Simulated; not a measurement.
# GePdF2: what a guessed cell relaxes into

Aim: relax a trial structure of GePdF2 and see where it ends.

Computed with an electronic-structure code (DFT PBE, scalar-relativistic, plane waves, PAW, unless a step's input says otherwise).

2 further runs of the same task are left out: 1 that didn't finish, 1 set aside as unsound or not needed. Runs told in other sessions of the task aren't counted.

## (1) The system as given

It takes space group P3m1 (No. 156, trigonal). Conventional cell: a = 4.057 Å, b = 4.057 Å, c = 6.847 Å, α = 90.00°, β = 90.00°, γ = 120.00°. Around Ge (site symmetry 3m) lie 4 F at 2.39 to 2.46 Å. Pd (site symmetry 3m) has 4 F at 2.59 Å in its first shell of neighbours. F (site symmetry 3m) is surrounded by 3 Ge at 2.46 Å and 1 Pd at 2.59 Å. F (site symmetry 3m) has 1 Ge at 2.39 Å and 3 Pd at 2.59 Å in its first shell of neighbours.

As a file:

```xyz
4
Lattice="4.0571 0.0000 0.0000 -2.0286 3.5136 0.0000 0.0000 0.0000 6.8472" Properties=species:S:1:pos:R:3 pbc="T T T"
Ge    0.0000    2.3424    6.0965
Pd    0.0000    0.0000    2.5925
F     0.0000    0.0000    0.0000
F     0.0000    2.3424    3.7034
```

A structure generator made this guess: close-packed anion layers stacked AB|A, with sites between them filled layer by layer (P3m1, No. 156). Its size is a rough estimate.

## (2) The guess as it stands, on a coarse mesh

Contents of input.yaml:

```yaml
crystal:
  lattice:
    - [4.05712973, 0.0, 0.0]
    - [-2.02856487, 3.51357742, 0.0]
    - [0.0, 0.0, 6.84716084]
  atoms:
    - { symbol: Ge, position: [0.33333333, 0.66666667, 0.8903627] }
    - { symbol: Pd, position: [0.0, 0.0, 0.37862045] }
    - { symbol: F, position: [0.0, 0.0, 0.0] }
    - { symbol: F, position: [0.33333333, 0.66666667, 0.5408669] }
basis:
  ecutwfc: 420
kpoints:
  mp_grid: { grid: [6, 6, 4] }
hamiltonian:
  xc: pbe
scf:
  occupations: { method: gaussian, width: 0.1 }
  lower_state_search: "off"
output:
  forces: true
  stress: true
  eigenvalues: true
```

Command:

```console
$ dft run input.yaml --threads 1 --pin off --max-ram 2560MiB --backend cpu --events-out ev --progress --plain --runs-dir out
```

The program printed, shortened:

```text
[...]
SCF converged after 11 iterations
Free energy (F): -12880.541643 eV
[...]
E sigma→0 (E₀):  -12880.526041 eV
Entropy (-TS):   -0.031203 eV (-7.801 meV/atom)
Fermi energy:    4.192123 eV
[...]
--- Forces (eV/Å), atoms counted from 1 ---
  atom   1  Ge    -0.00000000    -0.00000000    -0.83904483
  atom   2  Pd     0.00000000    -0.00000000     0.02270238
  atom   3  F     -0.00000000     0.00000000    -0.47485748
  atom   4  F      0.00000000    -0.00000000     1.29120314
[...]
--- Stress (GPa, compression-positive) ---
       -5.089452       0.000000      -0.000000
        0.000000      -5.089452       0.000000
       -0.000000      -0.000000      -9.691611
  P = ⅓ Tr σ = -6.6235 GPa (-66.235 kbar)
--- Band table (eV; the first three rows and the last of 24) ---
  k-point 0: bands = ["-77.9957", "-43.8489", "-43.7850", "-43.7850", "-22.3666", "-22.3666", "-22.3415", "-22.3407", "-22.3407", "-19.7493", "-18.3504", "-4.5579", "-1.4858", "-1.4858", "-1.1108", "-0.4346", "0.0630", "0.0630", "3.7244", "3.7244", "3.7477", "4.0978", "4.0978", "4.7671", [...]
[...]
```

Wall time 10 s (1 thread of Arm Neoverse N1, shared host); peak memory 0.34 GiB.

Read-out: pressure -6.6 GPa, largest force 1.29 eV/Å, gap on this mesh none (metal). A guess like this is first relaxed loosely on the coarse mesh.

## (3) Spin check on a coarse mesh

Edit input.yaml of step 2 so:

```diff
@@ -7,3 +7,3 @@
     - { symbol: Ge, position: [0.33333333, 0.66666667, 0.8903627] }
-    - { symbol: Pd, position: [0.0, 0.0, 0.37862045] }
+    - { symbol: Pd, position: [0.0, 0.0, 0.37862045], spin: 1.0 }
     - { symbol: F, position: [0.0, 0.0, 0.0] }
@@ -23 +23,4 @@
   eigenvalues: true
+  populations: true
+magnetization:
+  spin_polarized: true
```

Command:

```console
$ dft run input.yaml --threads 1 --pin off --max-ram 2560MiB --backend cpu --events-out ev --progress --plain --runs-dir out
```

The program printed, shortened:

```text
[...]
SCF converged after 26 iterations
Magnetization: 0.2159 μB (23.1080 up, 22.8920 down)
Absolute magnetization: 0.5662 μB (∫|ρ↑−ρ↓|, with the PAW one-centre terms)
Spin contamination: 0.0512 ħ² per cell (⟨S²⟩ above its minimum at these occupations)
[...]
       -5.177933       0.000000      -0.000000
        0.000000      -5.177933      -0.000000
       -0.000000      -0.000000      -9.367352
  P = ⅓ Tr σ = -6.5744 GPa (-65.744 kbar)
--- Band table (eV; the first three rows and the last of 48) ---
[...]
--- Löwdin populations: 4 sites ---
  site symbol       q [e]    m [muB]
     0     Ge     13.2755    -0.1579
     1     Pd     17.3976     0.3652
     2      F      7.5028    -0.0086
     3      F      7.6266     0.0204
  spilling = 0.004292 (of n_electrons = 46.000000)
```

It took 51 s on 1 thread of Arm Neoverse N1, shared host; peak memory 0.39 GiB.

Per atom:

| atom | moment in the atom's sphere (μB) | Löwdin electrons |
| --- | --- | --- |
| Ge1 | -0.05 | 13.28 |
| Pd2 | 0.35 | 17.40 |
| F3 | -0.01 | 7.50 |
| F4 | 0.02 | 7.63 |

The Löwdin counts miss 0.20 of the 46 electrons, which the atomic orbitals do not span, so they are no charges.

The same cell is solved with trial moments on Pd. The largest site moment that stays is 0.35 μB and the cell's total 0.22 μB. The workflow keeps spin only above 0.25 μB on a site, so spin is kept from here on.

(Continued in part 2 of 3.)
